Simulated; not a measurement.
# FeWO3: the cost of one run

Method: DFT PBE, scalar-relativistic, plane waves, PAW.

1 further run of the same task is left out (it didn't finish).

### Step 1. The system as given

It takes space group P4/mmm (No. 123, tetragonal). The conventional cell has a = 4.244 Å, b = 4.244 Å, c = 3.353 Å, α = 90.00°, β = 90.00°, γ = 90.00°. Around Fe (site symmetry 4/mmm) lie 8 O at 2.70 Å and 4 W at 3.00 Å. W (site symmetry 4/mmm) has 2 O at 1.68 Å in its first shell of neighbours. Around O (site symmetry mmm) lie 2 O at 2.12 Å and 4 Fe at 2.70 Å and 4 W at 2.70 Å. O (site symmetry 4/mmm) has 2 W at 1.68 Å in its first shell of neighbours.

Structure file:

```
CELL_PARAMETERS angstrom
4.24350 0.00000 0.00000
0.00000 4.24350 0.00000
0.00000 0.00000 3.35256
ATOMIC_POSITIONS crystal
Fe 0.00000 0.00000 0.50000
W 0.50000 0.50000 0.50000
O 0.00000 0.50000 0.00000
O 0.50000 0.00000 0.00000
O 0.50000 0.50000 0.00000
```

A structure generator made this guess: random cell by space group and Wyckoff sites (P4/mmm, No. 123). Its size is a rough estimate.

### Step 2. Probe: one point on a coarse mesh

Contents of input.yaml:

```yaml
crystal:
  lattice:
    - [4.24350309, 0.0, 0.0]
    - [0.0, 4.24350309, 0.0]
    - [0.0, 0.0, 3.35255665]
  atoms:
    - { symbol: Fe, position: [0.0, 0.0, 0.5], spin: 4.0 }
    - { symbol: W, position: [0.5, 0.5, 0.5] }
    - { symbol: O, position: [0.0, 0.5, 0.0] }
    - { symbol: O, position: [0.5, 0.0, 0.0] }
    - { symbol: O, position: [0.5, 0.5, 0.0] }
basis:
  ecutwfc: 420
kpoints:
  mp_grid: { grid: [4, 4, 6] }
hamiltonian:
  xc: pbe
scf:
  occupations: { method: gaussian, width: 0.1 }
  lower_state_search: "off"
output:
  forces: true
  stress: true
  eigenvalues: true
  populations: true
magnetization:
  spin_polarized: true
```

On the command line:

```console
$ dft run input.yaml --threads 1 --pin off --max-ram 2560MiB --backend cpu --events-out ev --progress --plain --runs-dir out
```

Q: Estimate wall time and peak memory on 1 thread of Arm Neoverse N1, shared host.

About 21 s, with a peak of 0.42 GiB.
